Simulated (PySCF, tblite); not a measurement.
**C5H11GaOSi: geometry, infrared bands and NMR shifts**

Wanted: the infrared bands and NMR shifts of C5H11GaOSi (`C=CC[C](=C)[GaH][O][SiH3]`), by calculation.

Computed with tblite 0.8.0 and PySCF 2.14.0, with density-fitted response routines of our own, on a single molecule in the gas phase. Atoms are numbered from 0 throughout.

### 1 The molecule as given

19 atoms, charge 0, multiplicity 1; geometry from: force field or distance geometry start.

Bonds of the start (Å): C0–C1 1.32, C1–C2 1.52, C2–C3 1.47, C3–C4 1.34, C3–Ga5 2.16, Ga5–O6 1.68, O6–Si7 1.69, C0–H8 1.08, C0–H9 1.09, C1–H10 1.08, C2–H11 1.13, C2–H12 1.10, C4–H13 1.09, C4–H14 1.10, Ga5–H15 1.67, Si7–H16 1.48, Si7–H17 1.47, Si7–H18 1.46.

### 2 Optimising the geometry with GFN2-xTB

What the job is given:

```
{"job": {"kind": "relax", "xc": "GFN2-xTB", "basis": "xTB"}, "charge": 0, "multiplicity": 1}
C     -2.464100     1.946700    -0.334200
C     -2.257900     0.660500    -0.563000
C     -0.791800     0.247200    -0.614100
C     -0.622200    -0.738600     0.467700
C     -1.606100    -1.130500     1.291900
Ga     1.259200    -1.715000     0.904600
O      2.430400    -0.995600    -0.068200
Si     3.629200     0.195600     0.016700
H     -1.588200     2.571100    -0.222700
H     -3.476400     2.349200    -0.264000
H     -3.051000    -0.065000    -0.680200
H     -0.678200    -0.277400    -1.604500
H     -0.129100     1.116400    -0.516300
H     -1.322800    -1.871400     2.042400
H     -2.624500    -0.729900     1.207400
H      1.234100    -3.295800     0.367200
H      3.821100     0.685000    -1.364900
H      4.946600    -0.300300     0.432700
H      3.282100     1.357200     0.833800
```

Command:

```console
OMP_NUM_THREADS=1 python probes_run.py task.json out
```

The driver reads the jobs from task.json and runs them one after another.

Output:

```text
step      E/eV     max force
  0    -633.15901    3.143
  1    -633.46082    1.727
  2    -633.64822    1.645
  3    -633.80294    1.376
  4    -633.96927    1.395
  5    -634.06219    1.168
  6    -634.16205    0.742
  7    -634.21556    0.548
  8    -634.24300    0.351
  9    -634.25894    0.353
 10    -634.27954    0.360
 11    -634.29513    0.364
 12    -634.30888    0.273
 13    -634.31952    0.305
 14    -634.32943    0.297
 15    -634.33822    0.203
 16    -634.34521    0.176
 17    -634.35178    0.214
 18    -634.35881    0.214
 19    -634.36517    0.185
 20    -634.36969    0.158
 21    -634.37269    0.121
 22    -634.37523    0.132
 23    -634.37768    0.116
 24    -634.37982    0.110
 25    -634.38166    0.085
 26    -634.38331    0.101
 27    -634.38480    0.099
 28    -634.38611    0.081
 29    -634.38730    0.083
 30    -634.38853    0.106
 31    -634.38975    0.101
 32    -634.39074    0.060
 33    -634.39152    0.068
 34    -634.39236    0.074
 35    -634.39339    0.093
 36    -634.39445    0.092
 37    -634.39535    0.082
 38    -634.39614    0.091
 39    -634.39707    0.105
 40    -634.39834    0.124
 41    -634.39985    0.098
 42    -634.40136    0.092
 43    -634.40280    0.097
 44    -634.40422    0.108
 45    -634.40551    0.091
 46    -634.40662    0.069
 47    -634.40778    0.098
 48    -634.40941    0.119
 49    -634.41198    0.172
 50    -634.41544    0.167
 51    -634.41888    0.129
 52    -634.42150    0.101
 53    -634.42331    0.111
 54    -634.42468    0.133
 55    -634.42624    0.131
 56    -634.42811    0.079
 57    -634.42981    0.112
 58    -634.43200    0.146
 59    -634.43464    0.149
 60    -634.43695    0.131
 61    -634.43863    0.114
 62    -634.43984    0.100
 63    -634.44094    0.118
 64    -634.44222    0.111
 65    -634.44449    0.092
 66    -634.44622    0.103
 67    -634.44827    0.099
 68    -634.44951    0.074
 69    -634.45040    0.070
 70    -634.45136    0.078
 71    -634.45256    0.107
 72    -634.45359    0.094
 73    -634.45424    0.056
 74    -634.45467    0.055
 75    -634.45519    0.067
 76    -634.45601    0.093
 77    -634.45706    0.082
 78    -634.45796    0.063
 79    -634.45864    0.056
 80    -634.45918    0.071
 81    -634.45969    0.079
 82    -634.46024    0.055
 83    -634.46079    0.060
 84    -634.46134    0.053
 85    -634.46209    0.075
 86    -634.46289    0.089
 87    -634.46351    0.046
 88    -634.46386    0.057
 89    -634.46407    0.044
 90    -634.46425    0.032
 91    -634.46443    0.037
 92    -634.46454    0.021
 93    -634.46461    0.020
 94    -634.46468    0.028
 95    -634.46475    0.026
 96    -634.46481    0.018
 97    -634.46484    0.012
 98    -634.46486    0.012
 99    -634.46489    0.015
100    -634.46492    0.019
101    -634.46498    0.019
102    -634.46504    0.020
103    -634.46513    0.023
104    -634.46524    0.030
105    -634.46538    0.034
106    -634.46554    0.028
107    -634.46568    0.021
108    -634.46578    0.019
109    -634.46585    0.017
110    -634.46593    0.025
111    -634.46603    0.031
112    -634.46613    0.030
113    -634.46622    0.019
114    -634.46631    0.028
115    -634.46642    0.027
116    -634.46658    0.040
117    -634.46685    0.050
118    -634.46716    0.037
119    -634.46744    0.034
120    -634.46775    0.036
121    -634.46810    0.047
122    -634.46848    0.045
123    -634.46860    0.086
124    -634.46889    0.047
125    -634.46898    0.027
126    -634.46913    0.019
127    -634.46921    0.023
128    -634.46932    0.023
129    -634.46939    0.018
130    -634.46946    0.020
131    -634.46954    0.022
132    -634.46964    0.024
133    -634.46974    0.026
134    -634.46984    0.026
135    -634.46993    0.021
136    -634.47001    0.018
137    -634.47009    0.018
138    -634.47017    0.016
139    -634.47024    0.019
140    -634.47033    0.026
141    -634.47045    0.034
142    -634.47059    0.036
143    -634.47072    0.043
144    -634.47087    0.026
145    -634.47103    0.024
146    -634.47115    0.031
147    -634.47125    0.031
148    -634.47137    0.022
149    -634.47145    0.018
150    -634.47152    0.017
151    -634.47158    0.017
152    -634.47164    0.017
153    -634.47169    0.016
154    -634.47175    0.018
155    -634.47184    0.021
156    -634.47195    0.028
157    -634.47205    0.026
158    -634.47214    0.020
159    -634.47222    0.021
160    -634.47233    0.019
161    -634.47242    0.019
162    -634.47252    0.022
163    -634.47263    0.024
164    -634.47276    0.031
165    -634.47292    0.033
166    -634.47309    0.036
167    -634.47325    0.023
168    -634.47337    0.030
169    -634.47348    0.025
170    -634.47359    0.022
171    -634.47373    0.026
172    -634.47388    0.029
173    -634.47406    0.029
174    -634.47421    0.025
175    -634.47432    0.022
176    -634.47442    0.022
177    -634.47455    0.033
178    -634.47473    0.037
179    -634.47495    0.046
180    -634.47521    0.051
181    -634.47549    0.040
182    -634.47581    0.048
183    -634.47616    0.060
184    -634.47663    0.061
185    -634.47710    0.053
186    -634.47746    0.036
187    -634.47768    0.034
188    -634.47784    0.026
189    -634.47798    0.038
190    -634.47816    0.043
191    -634.47838    0.039
192    -634.47866    0.053
193    -634.47891    0.051
194    -634.47914    0.045
195    -634.47936    0.046
196    -634.47956    0.039
197    -634.47974    0.058
198    -634.47995    0.046
199    -634.48013    0.034
200    -634.48030    0.030
201    -634.48040    0.035
202    -634.48057    0.031
203    -634.48070    0.030
204    -634.48078    0.030
205    -634.48085    0.020
206    -634.48090    0.013
207    -634.48096    0.016
208    -634.48100    0.019
209    -634.48107    0.017
210    -634.48112    0.015
211    -634.48115    0.009
```

The steps of the relaxation: (not every step is listed)

```
step  energy from step 0 (eV)  largest force (eV/Å)
   0                   0.0000                3.1426
   1                  -0.3018                1.7267
   2                  -0.4892                1.6452
   3                  -0.6439                1.3762
   4                  -0.8103                1.3949
   5                  -0.9032                1.1681
   6                  -1.0030                0.7425
   7                  -1.0566                0.5478
   8                  -1.0840                0.3512
  27                  -1.2258                0.0992
  46                  -1.2476                0.0693
  65                  -1.2855                0.0920
  84                  -1.3023                0.0532
 103                  -1.3061                0.0233
 122                  -1.3095                0.0454
 141                  -1.3114                0.0337
 160                  -1.3133                0.0190
 179                  -1.3159                0.0456
 198                  -1.3209                0.0461
 206                  -1.3219                0.0129
 207                  -1.3220                0.0159
 208                  -1.3220                0.0193
 209                  -1.3221                0.0171
 210                  -1.3221                0.0150
 211                  -1.3221                0.0095
```

Distances of close pairs at the start and the end, largest changes first:

```
   bond  before (Å)  after (Å)  change (Å)
 C3–Ga5       2.164      2.025      -0.140
Ga5–H15       1.670      1.576      -0.094
 Ga5–O6       1.684      1.749      +0.065
 O6–Si7       1.692      1.631      -0.061
  C2–C3       1.473      1.503      +0.030
  C1–C2       1.524      1.496      -0.028
 C2–H11       1.127      1.100      -0.026
  C3–C4       1.342      1.325      -0.017
```

The next job starts from the end point, and lists it.

### 3 Infrared spectrum with GFN2-xTB

What the job is given:

```
{"job": {"kind": "ir", "xc": "GFN2-xTB", "basis": "xTB"}, "charge": 0, "multiplicity": 1}
C     -2.894007     1.906452    -0.295045
C     -2.156785     0.884043    -0.685593
C     -0.785382     0.587905    -0.167507
C     -0.684497    -0.724656     0.558406
C     -1.700315    -1.422669     1.044080
Ga     1.162938    -1.503008     0.842399
O      2.580283    -0.726807     0.172426
Si     3.929423    -0.026533    -0.419497
H     -2.539404     2.613238     0.437661
H     -3.877905     2.087743    -0.693181
H     -2.534036     0.180192    -1.416556
H     -0.069722     0.565626    -1.003096
H     -0.458826     1.382509     0.514372
H     -1.521623    -2.357370     1.563682
H     -2.730717    -1.105641     0.958704
H      1.429828    -2.822377     1.661655
H      3.748138     0.069898    -1.871514
H      5.065984    -0.879299    -0.066808
H      4.026821     1.300005     0.197837
```

Output:

```text
mode    cm-1     km/mol
  1       8.7      0.01
  2      26.9      0.32
  3      32.2      0.30
  4      45.4      0.02
  5      68.8      0.11
  6      98.6      6.36
  7     122.0      6.21
  8     185.5     13.92
  9     233.3      0.46
 10     239.7      5.80
 11     277.8      5.47
 12     346.0     25.87
 13     360.3     75.21
 14     409.4      0.36
 15     511.5    146.71
 16     527.6     56.60
 17     611.7     53.47
 18     618.1     68.28
 19     654.8      1.43
 20     691.6      2.23
 21     770.5    213.64
 22     773.7    211.18
 23     812.8    586.07
 24     888.6     28.90
 25     893.9      7.70
 26     904.4      8.92
 27     924.9    450.61
 28     931.8     10.52
 29     967.2      3.08
 30    1024.9     14.49
 31    1090.9      9.63
 32    1104.9     30.45
 33    1178.4     13.48
 34    1262.6     12.47
 35    1295.0     27.43
 36    1387.4      6.27
 37    1411.5      6.43
 38    1433.0      8.86
 39    1549.0    591.54
 40    1669.4     42.93
 41    1714.9     14.45
 42    2205.8    399.61
 43    2215.7    325.83
 44    2238.0    159.16
 45    2867.4     19.86
 46    2917.3     19.49
 47    3007.6     20.10
 48    3053.2     27.93
 49    3055.3     44.39
 50    3097.3     23.67
 51    3124.3     52.68
```

Which atoms move in the most intense modes:

```
cm⁻¹  km/mol                                   atoms
 770   213.6            H17 60 %, H16 17 %, H18 17 %
 774   211.2                      H18 47 %, H16 46 %
 813   586.1  H16 29 %, H18 28 %, H17 27 %, Si7 14 %
 925   450.6                       O6 73 %, Si7 17 %
1549   591.5                                H15 93 %
2206   399.6                      H16 50 %, H18 46 %
2216   325.8            H18 41 %, H16 37 %, H17 18 %
2238   159.2                      H17 79 %, H18 10 %
```

### 4 Nuclear shieldings: PBE0/pcSseg-1

The job, as its differences from that of step 3:

```diff
@@ -1,2 +1,2 @@
-{"job": {"kind": "ir", "xc": "GFN2-xTB", "basis": "xTB"}, "charge": 0, "multiplicity": 1}
+{"job": {"kind": "nmr", "xc": "PBE0", "basis": "pcSseg-1"}, "charge": 0, "multiplicity": 1}
 C     -2.894007     1.906452    -0.295045
```

With the program's defaults for keys left out, this is: GIAO PBE0/pcSseg-1 NMR shielding, non-relativistic, gas phase.

Output:

```text
coarse grid: 72104 points
cycle   1  E = -2485.5556216272  dE =  2.127e-01  |g| = 1.308e+00  |ddm| = 4.118e+00
cycle   2  E = -2484.9944377125  dE =  5.612e-01  |g| = 2.136e+00  |ddm| = 2.123e+00
cycle   3  E = -2485.7487645747  dE = -7.543e-01  |g| = 3.898e-01  |ddm| = 1.654e+00
cycle   4  E = -2485.7760484604  dE = -2.728e-02  |g| = 1.042e-01  |ddm| = 3.207e-01
cycle   5  E = -2485.7774023389  dE = -1.354e-03  |g| = 2.274e-02  |ddm| = 8.696e-02
cycle   6  E = -2485.7774996916  dE = -9.735e-05  |g| = 6.050e-03  |ddm| = 2.389e-02
cycle   7  E = -2485.7775066211  dE = -6.929e-06  |g| = 3.020e-03  |ddm| = 6.824e-03
final grid: 151560 points
cycle   8  E = -2485.7775533209  dE =  4.964e-06  |g| = 5.335e-03  |ddm| = 7.111e-03
cycle   9  E = -2485.7775358788  dE =  1.744e-05  |g| = 9.758e-03  |ddm| = 1.247e-02
cycle  10  E = -2485.7775606865  dE = -2.481e-05  |g| = 3.700e-04  |ddm| = 8.145e-03
cycle  11  E = -2485.7775607176  dE = -3.111e-08  |g| = 8.117e-05  |ddm| = 3.503e-04
cycle  12  E = -2485.7775607191  dE = -1.469e-09  |g| = 1.237e-05  |ddm| = 7.409e-05
cycle  13  E = -2485.7775607191  dE = -3.593e-11  |g| = 3.812e-06  |ddm| = 1.089e-05
converged SCF energy = -2485.7775607191

GIAO shielding tensors (ppm)
atom      isotropic    diamagn.    paramagn.     s11        s22        s33       span
  0 C       62.106     253.389    -191.282    -52.442     81.472    157.290    209.731
  1 C       42.169     257.316    -215.147    -79.246     47.083    158.671    237.917
  2 C      139.929     247.142    -107.213    126.437    133.233    160.117     33.680
  3 C       19.547     265.708    -246.161    -75.738    -21.216    155.595    231.333
  4 C       50.392     253.728    -203.336    -69.376     56.869    163.682    233.058
  5 Ga    1394.477    2640.397   -1245.920   1271.584   1318.489   1593.359    321.775
  6 O      264.308     404.727    -140.419    180.378    217.891    394.655    214.277
  7 Si     387.874     880.231    -492.356    345.093    350.666    467.864    122.771
  8 H       26.244      31.841      -5.597     22.655     25.621     30.456      7.800
  9 H       26.220      27.925      -1.704     22.966     25.463     30.232      7.266
 10 H       25.538      32.016      -6.478     23.054     25.309     28.250      5.196
 11 H       28.076      33.525      -5.450     22.667     29.185     32.374      9.708
 12 H       28.599      33.671      -5.073     24.695     29.364     31.737      7.041
 13 H       25.596      30.878      -5.282     22.439     23.893     30.455      8.016
 14 H       25.209      31.692      -6.482     22.656     23.717     29.255      6.599
 15 H       25.843      27.991      -2.148     19.806     20.574     37.148     17.342
 16 H       26.251      29.923      -3.672     22.725     24.798     31.230      8.505
 17 H       26.221      27.649      -1.427     22.653     24.557     31.455      8.802
 18 H       26.253      29.866      -3.614     22.745     24.759     31.254      8.509
```

Run time: 84 s. Hardware: 1 thread of Arm Neoverse N1, shared host; peak memory 1.1 GiB.

Shifts follow as δ = σ(reference) − σ, with reference shieldings (ppm) from runs at the same level and on the same kind of geometry: 1H TMS 31.72, 13C TMS 186.9, 29Si TMS 349.2, 17O H2O 336.1. The references are single molecules in the gas phase, so shifts against H2O, NH3, PH3, H3PO4 or CFCl3 are not on the usual liquid scales and can be off by tens of ppm. Atoms listed in one row are averaged.

```
        atoms                         environment  σ (ppm)  δ (ppm)
           C3     fully substituted alkene carbon     19.5    167.4
           C1                           alkene CH     42.2    144.8
           C4                terminal =CH2 carbon     50.4    136.5
           C0                terminal =CH2 carbon     62.1    124.8
           C2                     allylic sp3 CH2    139.9     47.0
          H14  hydrogen on a terminal =CH2 carbon    25.21     6.51
          H10            hydrogen on an alkene CH    25.54     6.18
          H13  hydrogen on a terminal =CH2 carbon    25.60     6.12
          H15     hydrogen on a Ga bonded to C, O    25.84     5.87
           H9  hydrogen on a terminal =CH2 carbon    26.22     5.50
H16, H17, H18   hydrogen on a silicon bonded to O    26.24     5.48
           H8  hydrogen on a terminal =CH2 carbon    26.24     5.47
     H11, H12      hydrogen on an allylic sp3 CH2    28.34     3.38
          Ga5                Ga bonded to C, O, H     1394        –
           O6             oxygen bonded to Ga, Si    264.3     71.8
          Si7            silicon bonded to O, 3 H    387.9    -38.7
```

Charges from the same density, by scheme (e):

```
atoms  Mulliken    IAO  Hirshfeld  ESP fit
   C0     -0.14  -0.32      -0.10    -0.49
   C1     -0.25  -0.13      -0.03    -0.12
   C2     -0.07  -0.26      -0.07     0.00
   C3     -0.69  -0.24      -0.11    -0.14
   C4     -0.07  -0.29      -0.11    -0.46
  Ga5      0.98   0.78       0.51     0.76
   O6     -0.86  -0.85      -0.38    -0.54
  Si7      0.74   0.89       0.37     0.59
```

Mayer bond orders: C0–C1 1.98, C1–C2 1.04, C2–C3 0.99, C3–C4 1.96, C3–Ga5 0.75, Ga5–O6 0.75, O6–Si7 0.97.

### 5 What came out

| quantity | value |
| --- | --- |
| strongest single infrared mode (GFN2-xTB) | 1549 cm⁻¹, 592 km/mol |
| zero-point energy (GFN2-xTB) | 82.7 kcal/mol |
| 13C shifts against TMS (PBE0/pcSseg-1) | 167.4, 144.8, 136.5, 124.8, 47.0 ppm |
| 1H shifts against TMS (PBE0/pcSseg-1, means over atoms taken as alike) | 6.51, 6.18, 6.12, 5.87, 5.50, 5.48, 5.47, 3.38 ppm |
| 17O shifts against H2O (PBE0/pcSseg-1) | 71.8 ppm |
| 29Si shifts against TMS (PBE0/pcSseg-1) | -38.7 ppm |
| shieldings of Ga (PBE0/pcSseg-1) | Ga5 1394.5 ppm |

Over 211 steps the energy fell by 1.322 eV; of the close pairs, C3–Ga5 changed most, 2.164 to 2.025 Å. All 51 modes are real, so the xTB geometry is a minimum. The strongest single mode, at 1549 cm⁻¹, moves mainly H15. GFN2-xTB is a fitted tight-binding method: band positions and strengths are rough. Its intensities can rank the bands wrongly. At PBE0/pcSseg-1: The largest span, 322 ppm, is at Ga5, where the paramagnetic term is -1246 ppm. Spin-orbit coupling is left out, which matters for shieldings and couplings at and beside the heavy atoms.
